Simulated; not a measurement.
# Bi3O: a trial structure relaxed, part 2 of 2

Aim: relax a trial structure of Bi3O and see where it ends.

DFT PBE, scalar-relativistic, plane waves, PAW. The steps go on from the part before.

## (4) Relaxation on the finer mesh

The end of the coarse run is made exact in the group found at a tolerance of 0.06 Å and reduced to its primitive cell.

The input, input.yaml:

```yaml
crystal:
  lattice:
    - [4.6671054224, 0.0, 0.0]
    - [0.0, 4.6671054224, 0.0]
    - [0.0, 0.0, 4.6671054224]
  atoms:
    - { symbol: Bi, position: [0.5, 0.0, 0.0] }
    - { symbol: Bi, position: [0.0, 0.5, 0.0] }
    - { symbol: Bi, position: [0.0, 0.0, 0.5] }
    - { symbol: O, position: [0.5, 0.5, 0.5] }
basis:
  ecutwfc: 420
kpoints:
  mp_grid: { grid: [10, 10, 10] }
hamiltonian:
  xc: pbe
scf:
  occupations: { method: gaussian, width: 0.1 }
output:
  forces: true
  stress: true
  eigenvalues: true
  write_density: true
  write_potential: true
  elf: true
  volumetric_format: npy
relax:
  adjacent_minimum: "off"
  f_tol: 0.01
  max_steps: 80
  cell: { stress_tol: 0.05 }
```

Started as:

```bash
$ dft run input.yaml --threads 1 --pin off --max-ram 2560MiB --backend cpu --events-out ev --progress --plain --runs-dir out
```

What it wrote:

```text
Warning: RAYON_NUM_THREADS=1 ignored (pool sized by the plan → 1); use --threads N
Engine: dft, x86_64-unknown-linux-gnu
Pseudopotentials: kind: paw
Pseudopotential: Bi, paw, valence charge 15, recommended cutoff 420 eV (normal), Bi.paw
Pseudopotential: O, paw, valence charge 6, recommended cutoff 420 eV (normal), O.paw
Functional definition: PBE
  parameter kappa = 0.804
  parameter beta = 0.06672455060314922
  exchange = pbe_x(kappa = kappa, mu = beta*pi^2/3)
  correlation = pbe_c(beta = beta)
Crystal: 4 atoms, lattice volume = 101.658 Å³
Basis set: ecut = 420 eV, 1935 PW (Γ), exchange–correlation on 64×64×64 points (8 copies of the dense FFT grid, shifted against one another)
Bands: 31, of which v1, the nominal top of the filled ones, is band 26 counted from 1 (25 counted from 0)
Symmetry: 48 space group operations
Space group: Pm-3m (ITA 221), of the structure as read, at distance tolerance 4.7e-5 Å
k-points: 56 of 1000
Non-local potential: Bi, projectors of the file, l = 0: 2, l = 1: 2, l = 2: 2, l = 3: 2
Non-local potential: O, projectors of the file, l = 0: 2, l = 1: 2, l = 2: 1
PAW form: soft (Blöchl's): semilocal exchange-correlation on the pseudo side does not see the compensation charge
PAW one-centre angular grid: Bi, 590 points (default); XC on 64 Gauss nodes
PAW one-centre angular grid: O, 110 points (default); XC on 64 Gauss nodes
Initial density: superposition of atomic densities (neutral atoms: chi_scale 0, normalization atom), corrected by the library's trained network
Initial wavefunctions: pseudopotential atomic-orbital guess
Functional: x = pbe(κ = 0.804, μ = 0.2195149727645171), c = pbe(β = 0.06672455060314922)
SCF iter   1: F=—  HF=-37753.027030 eV  |F-HF|=—  |Δ(HF+E_count)|=         —  Δρ=2.00e-2  dr2=6.73e-1  ethr=1.77e-3  ⟨swp⟩=6.6  Hψ=7886  notcnv=0
preconditioner: auto → Kerker (q_TF=auto, 2.432 Å⁻¹)  [metal: Δε(μ)=0.005 eV  Ē_g=18.350 eV  σ=0.100 eV  W_gap=0.03  n_scr=26 (ndim 8)  ℏωp=26.3 eV  f_vac=0.000  D(μ)=8.76/eV (n_scr^D=92)]
SCF iter   2: F=—  HF=-37752.988859 eV  |F-HF|=—  |Δ(HF+E_count)|=   3.82e-2  Δρ=8.53e-3  dr2=1.42e-1  ethr=1.32e-3  ⟨swp⟩=1.0  Hψ=2184  notcnv=0
SCF iter   3: F=—  HF=-37752.979478 eV  |F-HF|=—  |Δ(HF+E_count)|=   9.38e-3  Δρ=1.31e-3  dr2=1.31e-3  ethr=2.79e-4  ⟨swp⟩=1.1  Hψ=1710  notcnv=0
SCF iter   4: F=—  HF=-37752.979449 eV  |F-HF|=—  |Δ(HF+E_count)|=   2.87e-5  Δρ=5.38e-4  dr2=6.99e-4  ethr=2.57e-6  ⟨swp⟩=2.0  Hψ=2299  notcnv=0
SCF iter   5: F=—  HF=-37752.979404 eV  |F-HF|=—  |Δ(HF+E_count)|=   4.55e-5  Δρ=1.21e-4  dr2=4.56e-5  ethr=1.37e-6  ⟨swp⟩=1.0  Hψ=1696  notcnv=0
SCF iter   6: F=—  HF=-37752.979316 eV  |F-HF|=—  |Δ(HF+E_count)|=   8.81e-5  Δρ=7.96e-5  dr2=9.55e-6  ethr=8.95e-8  ⟨swp⟩=1.6  Hψ=1832  notcnv=0
SCF iter   7: F=—  HF=-37752.979315 eV  |F-HF|=—  |Δ(HF+E_count)|=   4.31e-7  Δρ=2.07e-5  dr2=6.16e-7  ethr=1.87e-8  ⟨swp⟩=1.0  Hψ=1696  notcnv=0
SCF iter   8: F=-37752.979315 eV  HF=-37752.979315 eV  |F-HF|=8.45e-9  |Δ(HF+E_count)|=   2.99e-8  Δρ=2.93e-6  dr2=1.13e-8  ethr=1.96e-10  ⟨swp⟩=11.8  Hψ=12518  notcnv=0
SCF 1 converged in 8 iterations: F = -37752.979315 eV  dr2 = 1.13e-8
relax step   1: F+E_penalty+E_count = -37752.97931512 eV  Δ(F+E_penalty+E_count) = +0.000e0 eV  max|allowed force component| = 2.119e-28 eV/Å  Δτ_max = 0.0000 Å  P = -0.061 GPa  Ω = 101.658 Å³  (8 SCF iters, dr2 threshold 1.00e-7 eV, accepted)
Crystal: 4 atoms, lattice volume = 101.455 Å³
Initial density: handed on by an earlier stage of this run
Initial wavefunctions: those handed on with the density
iter 1 solved again at ethr=8.52e-8 eV; its pass at ethr=3.10e-3 eV (dr2=4.35e-5 eV) is discarded
SCF iter   1: F=—  HF=-37752.979612 eV  |F-HF|=—  |Δ(HF+E_count)|=         —  Δρ=1.38e-4  dr2=3.59e-5  ethr=8.52e-8  ⟨swp⟩=2.9  Hψ=8676  notcnv=0
preconditioner: auto → Kerker (q_TF=auto, 2.433 Å⁻¹)  [metal: Δε(μ)=0.003 eV  Ē_g=18.362 eV  σ=0.100 eV  W_gap=0.01  n_scr=26 (ndim 8)  ℏωp=26.3 eV  f_vac=0.000  D(μ)=10.83/eV (n_scr^D=146)]
SCF iter   2: F=—  HF=-37752.979496 eV  |F-HF|=—  |Δ(HF+E_count)|=   1.17e-4  Δρ=6.52e-5  dr2=8.86e-6  ethr=7.04e-8  ⟨swp⟩=1.0  Hψ=1736  notcnv=0
SCF iter   3: F=—  HF=-37752.979509 eV  |F-HF|=—  |Δ(HF+E_count)|=   1.37e-5  Δρ=9.02e-6  dr2=1.18e-7  ethr=1.74e-8  ⟨swp⟩=1.0  Hψ=1736  notcnv=0
iter 4 did not close the SCF: its close was put off for the readings that it lacked (scf_convergence_deferred on its scf_iter line)
SCF iter   4: F=-37752.979509 eV  HF=-37752.979509 eV  |F-HF|=1.35e-9  |Δ(HF+E_count)|=   1.96e-9  Δρ=2.15e-6  dr2=7.87e-9  ethr=2.32e-10  ⟨swp⟩=2.0  Hψ=2336  notcnv=0
iter 5 did not close the SCF: its close was put off for the readings that it lacked (scf_convergence_deferred on its scf_iter line)
SCF iter   5: F=-37752.979509 eV  HF=-37752.979509 eV  |F-HF|=1.82e-10  |Δ(HF+E_count)|=  2.11e-10  Δρ=5.45e-7  dr2=2.22e-10  ethr=1.54e-11  ⟨swp⟩=2.0  Hψ=2373  notcnv=0
SCF iter   6: F=-37752.979509 eV  HF=-37752.979509 eV  |F-HF|=7.28e-12  |Δ(HF+E_count)|=  2.33e-10  Δρ=1.66e-7  dr2=3.52e-11  ethr=1.00e-12  ⟨swp⟩=4.5  Hψ=9356  notcnv=0
SCF 2 converged in 6 iterations: F = -37752.979509 eV  dr2 = 3.52e-11
relax step   2: F+E_penalty+E_count = -37752.97950947 eV  Δ(F+E_penalty+E_count) = -1.944e-4 eV  max|allowed force component| = 3.727e-29 eV/Å  Δτ_max = 0.0000 Å  P = +0.057 GPa  Ω = 101.455 Å³  energy of the carried Pulay correction = +1.919e-4 eV  (6 SCF iters, accepted)
Crystal: 4 atoms, lattice volume = 101.554 Å³
iter 1 solved again at ethr=2.02e-8 eV; its pass at ethr=3.10e-3 eV (dr2=1.03e-5 eV) is discarded
SCF iter   1: F=—  HF=-37752.979528 eV  |F-HF|=—  |Δ(HF+E_count)|=         —  Δρ=6.78e-5  dr2=8.69e-6  ethr=2.02e-8  ⟨swp⟩=2.9  Hψ=8732  notcnv=0
preconditioner: auto → Kerker (q_TF=auto, 2.432 Å⁻¹)  [metal: Δε(μ)=0.002 eV  Ē_g=18.358 eV  σ=0.100 eV  W_gap=0.01  n_scr=26 (ndim 8)  ℏωp=26.3 eV  f_vac=0.000  D(μ)=10.83/eV (n_scr^D=146)]
SCF iter   2: F=—  HF=-37752.979445 eV  |F-HF|=—  |Δ(HF+E_count)|=   8.36e-5  Δρ=3.01e-5  dr2=1.91e-6  ethr=1.70e-8  ⟨swp⟩=1.0  Hψ=1736  notcnv=0
SCF iter   3: F=—  HF=-37752.979434 eV  |F-HF|=—  |Δ(HF+E_count)|=   1.09e-5  Δρ=4.20e-6  dr2=3.37e-8  ethr=3.75e-9  ⟨swp⟩=1.0  Hψ=1736  notcnv=0
iter 4 did not close the SCF: its close was put off for the readings that it lacked (scf_convergence_deferred on its scf_iter line)
SCF iter   4: F=-37752.979434 eV  HF=-37752.979434 eV  |F-HF|=3.14e-9  |Δ(HF+E_count)|=  4.51e-10  Δρ=1.96e-6  dr2=4.91e-9  ethr=6.60e-11  ⟨swp⟩=2.0  Hψ=2337  notcnv=0
iter 5 did not close the SCF: its close was put off for the readings that it lacked (scf_convergence_deferred on its scf_iter line)
SCF iter   5: F=-37752.979434 eV  HF=-37752.979434 eV  |F-HF|=2.91e-11  |Δ(HF+E_count)|=  1.60e-10  Δρ=2.60e-7  dr2=4.67e-11  ethr=9.63e-12  ⟨swp⟩=2.0  Hψ=1851  notcnv=0
SCF iter   6: F=-37752.979434 eV  HF=-37752.979434 eV  |F-HF|=1.46e-11  |Δ(HF+E_count)|=  4.37e-11  Δρ=8.39e-8  dr2=5.49e-12  ethr=1.00e-12  ⟨swp⟩=5.5  Hψ=8716  notcnv=0
SCF 3 converged in 6 iterations: F = -37752.979434 eV  dr2 = 5.49e-12
relax step   3: F+E_penalty+E_count = -37752.97943394 eV  Δ(F+E_penalty+E_count) = +7.553e-5 eV  max|allowed force component| = 3.215e-29 eV/Å  Δτ_max = 0.0000 Å  P = -0.000 GPa  Ω = 101.554 Å³  energy of the carried Pulay correction = +9.887e-5 eV  (6 SCF iters, accepted)
Initial wavefunctions: pseudopotential atomic-orbital guess (no wavefunctions were taken with the density)
iter 1 solved again at ethr=3.30e-8 eV; its pass at ethr=3.10e-3 eV (dr2=1.68e-5 eV) is discarded
SCF iter   1: F=—  HF=-37752.979472 eV  |F-HF|=—  |Δ(HF+E_count)|=         —  Δρ=2.95e-6  dr2=1.43e-9  ethr=3.30e-8  ⟨swp⟩=3.9  Hψ=13352  notcnv=0
eigensolver tolerance schedule: the retry pair's looser diagonalisation over-reported the residual by 11768.46 of it (diagonalisation noise at 0.14 of the residual, at the tolerance the schedule requests for it); recorded, not acted on — ethr = c·dr2/N_el stays at c = 1.0e-1
preconditioner: auto → Kerker (q_TF=auto, 2.432 Å⁻¹)  [metal: Δε(μ)=0.003 eV  Ē_g=18.358 eV  σ=0.100 eV  W_gap=0.01  n_scr=26 (ndim 8)  ℏωp=26.3 eV  f_vac=0.000  D(μ)=10.83/eV (n_scr^D=146)]
SCF iter   2: F=—  HF=-37752.979373 eV  |F-HF|=—  |Δ(HF+E_count)|=   9.90e-5  Δρ=1.65e-6  dr2=2.15e-9  ethr=2.80e-12  ⟨swp⟩=3.9  Hψ=4901  notcnv=0
SCF iter   3: F=—  HF=-37752.979373 eV  |F-HF|=—  |Δ(HF+E_count)|=  2.76e-10  Δρ=7.97e-7  dr2=4.44e-10  ethr=2.80e-12  ⟨swp⟩=1.1  Hψ=1741  notcnv=0
iter 4 did not close the SCF: its close was put off for the readings that it lacked (scf_convergence_deferred on its scf_iter line)
SCF iter   4: F=-37752.979373 eV  HF=-37752.979373 eV  |F-HF|=1.46e-11  |Δ(HF+E_count)|=  1.75e-10  Δρ=8.86e-8  dr2=3.46e-12  ethr=1.00e-12  ⟨swp⟩=1.6  Hψ=1771  notcnv=0
iter 5 did not close the SCF: its close was put off for the readings that it lacked (scf_convergence_deferred on its scf_iter line)
SCF iter   5: F=-37752.979373 eV  HF=-37752.979373 eV  |F-HF|=7.28e-12  |Δ(HF+E_count)|=  2.91e-11  Δρ=1.45e-8  dr2=2.15e-13  ethr=1.00e-12  ⟨swp⟩=1.0  Hψ=1736  notcnv=0
iter 6 did not close the SCF: its close was put off for the readings that it lacked (scf_convergence_deferred on its scf_iter line)
SCF iter   6: F=-37752.979373 eV  HF=-37752.979373 eV  |F-HF|=2.91e-11  |Δ(HF+E_count)|=  1.46e-11  Δρ=5.76e-9  dr2=3.11e-14  ethr=1.00e-12  ⟨swp⟩=1.0  Hψ=1736  notcnv=0
iter 7 did not close the SCF: its close was put off for the readings that it lacked (scf_convergence_deferred on its scf_iter line)
SCF iter   7: F=-37752.979373 eV  HF=-37752.979373 eV  |F-HF|=1.46e-11  |Δ(HF+E_count)|=    0.00e0  Δρ=1.86e-9  dr2=5.43e-15  ethr=1.00e-12  ⟨swp⟩=1.0  Hψ=1736  notcnv=0
SCF iter   8: F=-37752.979373 eV  HF=-37752.979373 eV  |F-HF|=1.46e-11  |Δ(HF+E_count)|=    0.00e0  Δρ=8.70e-10  dr2=1.39e-15  ethr=1.00e-12  ⟨swp⟩=2.9  Hψ=5468  notcnv=0
SCF 4 converged in 8 iterations: F = -37752.979373 eV  dr2 = 1.39e-15
relax step   4: F+E_penalty+E_count = -37752.97937313 eV  Δ(F+E_penalty+E_count) = +6.080e-5 eV  max|allowed force component| = 3.550e-29 eV/Å  Δτ_max = 0.0000 Å  P = -0.001 GPa  Ω = 101.554 Å³  stress off target by 1.41e-3 GPa  SCF on the basis re-selected at this cell (its energy is not comparable with the rows above)  (8 SCF iters)
basis re-selected at this cell: Δ(F+E_penalty+E_count) = +6.080e-5 eV, ΔP = -0.001 GPa vs the last step (what re-selecting the basis moved, of the pressure what is left beyond the Pulay correction that the steps carried, after the strain that the cell walked since its last selection, with what the two solves' SCF thresholds leave and, on support functions, any second-order correction that the steps lacked; it is no measure of the basis error at this ecutwfc). This SCF's stress stands 1.41e-3 GPa from its target on what of the cell is left free (relax.cell.stress_tol is 5.00e-2 GPa) and its largest allowed force component is 3.55e-29 eV/Å (relax.f_tol is 1.00e-2 eV/Å): within both
SCF converged after 8 iterations
Free energy (F): -37752.979373 eV
Harris-Foulkes:  -37752.979373 eV  (|F-HF|=1.46e-11)
Internal energy: -37752.925201 eV  (E = F + TS)
E sigma→0 (E₀):  -37752.952287 eV
Entropy (-TS):   -0.054172 eV (-13.543 meV/atom)
Fermi energy:    10.929557 eV
--- Per-component energies (eV) ---
  E_band       = -261.843719
  E_kinetic    = 1074.975234
  E_local      = -4496.695545  (includes V_loc(G=0)·N_el)
  E_nonlocal   = 1729.273334
  E_hartree    = 1423.755950
  E_xc         = -526.440591
  E_vxc        = -525.060060  (∫ρ·V_xc dr)
  E_paw        = -32145.645932  (= ΣΔE_a)
  E_vpaw       = -891.849484  (= ΣTr[D̂ρ^β])
  E_aug_tail   = 0.000901  (compensation charges beyond the density's cutoff)
  E_ewald      = -4812.148554
  E_smearing   = -0.054172  (= −TS)
  E_closure    = -0.000000  (closes the sum)
  Σ components = -37752.979373   (vs F -37752.979373, Δ=0.00e0)
--- Forces (eV/Å), atoms counted from 1 ---
  atom   1  Bi     0.00000000     0.00000000    -0.00000000
  atom   2  Bi     0.00000000    -0.00000000     0.00000000
  atom   3  Bi     0.00000000     0.00000000    -0.00000000
  atom   4  O     -0.00000000     0.00000000    -0.00000000
  max |Σ_I F_I| component: 4.31e-29 eV/Å
--- Stress (GPa, compression-positive) ---
       -0.001415      -0.000000      -0.000000
       -0.000000      -0.001415      -0.000000
       -0.000000      -0.000000      -0.001415
  P = ⅓ Tr σ = -0.0014 GPa (-0.014 kbar)
--- Band table (eV; the first three rows and the last of 56) ---
  k-point 0: bands = ["-12.4172", "-12.4172", "-12.4172", "-12.3693", "-12.2935", "-12.2935", "-12.1748", "-12.1748", "-12.1748", "-12.1205", "-12.1205", "-12.0768", "-12.0224", "-12.0224", "-12.0224", "-5.0540", "-2.4245", "1.8842", "1.8842", "6.7392", "6.7392", "6.7392", "10.0692", "10.0692", "10.0692", "12.4323", "12.4323", "12.4323", "14.4331", "15.6106", "15.6106"]
  k-point 1: bands = ["-12.4162", "-12.4084", "-12.4084", "-12.3636", "-12.2929", "-12.2887", "-12.1759", "-12.1751", "-12.1751", "-12.1253", "-12.1204", "-12.0812", "-12.0324", "-12.0324", "-12.0224", "-5.0415", "-2.3860", "1.6589", "1.8947", "6.8144", "6.8144", "7.0320", "10.0018", "10.0384", "10.0384", "12.2035", "12.3068", "12.3068", "14.5932", "15.2157", "15.3817"]
  k-point 2: bands = ["-12.4134", "-12.3825", "-12.3825", "-12.3474", "-12.2912", "-12.2748", "-12.1787", "-12.1759", "-12.1759", "-12.1392", "-12.1201", "-12.0939", "-12.0611", "-12.0611", "-12.0224", "-5.0087", "-2.2706", "1.1246", "1.9228", "7.0359", "7.0359", "7.7694", "9.8425", "9.9081", "9.9081", "11.7073", "12.0267", "12.0267", "14.1256", "14.9683", "14.9683"]
  k-point 55: bands = ["-12.3271", "-12.3271", "-12.3271", "-12.3185", "-12.3185", "-12.3185", "-12.2800", "-12.1453", "-12.1453", "-12.1440", "-12.1440", "-12.1440", "-12.0604", "-12.0604", "-12.0604", "-4.8323", "0.2655", "0.2655", "0.2655", "4.6669", "6.3493", "6.3493", "6.3493", "10.9764", "10.9764", "10.9764", "15.5510", "15.5510", "16.4177", "16.4644", "16.4644"]
--- Relaxed structure (3 steps of the walk, 3 accepted, 1 SCFs on fresh bases) ---
  F+E_penalty+E_count = -37752.97937313 eV   max|allowed force component| = 3.550e-29 eV/Å   (the final SCF, on the basis selected at the relaxed cell)
  cell:  # Å, volume = 101.5536 Å³
    - [4.665502999138058, -1.4444474582904269e-34, 8.024708101613482e-36]
    - [-1.4444474582904269e-34, 4.665502999138058, -1.2037062152420224e-35]
    - [8.024708101613482e-36, -8.024708101613482e-36, 4.665502999138058]
  atoms:
    - { symbol: Bi, position: [0.5, -3.9761556265323554e-36, 5.373183279169523e-37] }
    - { symbol: Bi, position: [2.7940553052109977e-36, 0.5, -2.0418096460869203e-36] }
    - { symbol: Bi, position: [-2.3642006428905743e-36, 5.480646944836029e-36, 0.5] }
    - { symbol: O, position: [0.5, 0.5, 0.5] }
```

Run time: 39 s. Hardware: 1 thread of Intel Xeon Platinum 8259CL at 2.50GHz (Skylake/Cascade Lake), shared host; peak memory 0.5 GiB.

Step by step:

```
step  E - E(step 1) (eV/cell)  largest force component (eV/Å)  pressure (GPa)  volume (Å³)
   1                   0.0000                          0.0000           -0.06       101.66
   2                  -0.0002                          0.0000            0.06       101.46
   3                  -0.0001                          0.0000            0.00       101.55
   4                  -0.0001                          0.0000            0.00       101.55
```

Step 1 is the start. Step 4 repeats the geometry before it on a plane-wave basis chosen anew for that cell, so its energy need not be comparable with the rows above.

|  | before | after | change |
| --- | --- | --- | --- |
| a (Å) | 4.667 | 4.666 | 0.0 % |
| b (Å) | 4.667 | 4.666 | 0.0 % |
| c (Å) | 4.667 | 4.666 | 0.0 % |
| volume (Å³/atom) | 25.41 | 25.39 | -0.1 % |
| shortest distance (Å) | 3.300 | 3.299 | 0.0 % |
| space group (0.01 Å) | Pm-3m | Pm-3m | same |

Forces and stress were held to the start's 48 operations: a distortion of lower symmetry was not tested.

Density in a lattice plane of the grid's cell (edges 4.67 and 4.67 Å, at 0.500 of the third edge), which holds Bi and O.

Ten even steps from '0' (0.04 e/Å³) to '9' (8.19 e/Å³):
```
886410000000000000001468
654210000000000000001245
332100000000000000000123
110000000000000000000001
000000000000000000000000
000000000000000000000000
000000000001110000000000
000000000123432100000000
000000000146764100000000
000000000258985200000000
000000000146764100000000
000000000123432100000000
000000000001110000000000
000000000000000000000000
000000000000000000000000
110000000000000000000001
332100000000000000000123
654210000000000000001245
886410000000000000001468
997420000000000000002479
```
Columns run along the first of these edges and rows up along the second, over one cell in 24 and 20 even steps from the bottom left corner. Atoms in the plane (fractional): Bi at (0.00, 1.00), O at (0.50, 0.50).

ELF in the same plane.

Values, 12 rows by 12 columns:
```
0.09 0.23 0.45 0.38 0.23 0.09 0.07 0.09 0.23 0.38 0.45 0.23
0.43 0.45 0.40 0.29 0.11 0.08 0.08 0.08 0.11 0.29 0.40 0.45
0.40 0.38 0.29 0.12 0.10 0.24 0.35 0.24 0.10 0.12 0.29 0.38
0.28 0.23 0.11 0.10 0.40 0.72 0.78 0.72 0.40 0.10 0.11 0.23
0.11 0.09 0.08 0.24 0.72 0.82 0.75 0.82 0.72 0.24 0.08 0.09
0.07 0.07 0.08 0.35 0.78 0.75 0.29 0.75 0.78 0.35 0.08 0.07
0.11 0.09 0.08 0.24 0.72 0.82 0.75 0.82 0.72 0.24 0.08 0.09
0.28 0.23 0.11 0.10 0.40 0.72 0.78 0.72 0.40 0.10 0.11 0.23
0.40 0.38 0.29 0.12 0.10 0.24 0.35 0.24 0.10 0.12 0.29 0.38
0.43 0.45 0.40 0.29 0.11 0.08 0.08 0.08 0.11 0.29 0.40 0.45
0.09 0.23 0.45 0.38 0.23 0.09 0.07 0.09 0.23 0.38 0.45 0.23
0.50 0.09 0.43 0.40 0.28 0.11 0.07 0.11 0.28 0.40 0.43 0.09
```
Columns run along the first of these edges and rows up along the second, over one cell in 12 and 12 even steps from the bottom left corner. Atoms in the plane (fractional): Bi at (0.00, 1.00), O at (0.50, 0.50).

Both are smooth fields of the valence electrons: close to the nuclei they are not physical.

Outside the cores ELF peaks at 0.83 in the shell around O, 0.6 Å from O.

## (5) What came out

The summary covers parts 1 to 2. Changes of volume or cell count from the first structure of part 1.

```
                                                              quantity                                                                      value
                                symmetry at the end (tolerance 0.05 Å)                                                space group Pm-3m (No. 221)
                                                     conventional cell  a = 4.666 Å, b = 4.666 Å, c = 4.666 Å, α = 90.00°, β = 90.00°, γ = 90.00°
                                                                volume                                                              25.39 Å³/atom
energy over the elements (uncorrected; H, N, O, F and Cl as molecules)                                                              +0.42 eV/atom
                                                       gap on the mesh                                                               none (metal)
```

In words: The space group Pm-3m (No. 221) is kept, and the volume per atom shrinks by 16.1 % from the first guess. With a positive formation energy it can't be a ground state. No finished test with a distortion of lower symmetry is shown, so the end may be a saddle point. The runs treat Bi without spin-orbit coupling. Spin polarisation is off in the runs that give these values; a magnetic solution could lie lower.
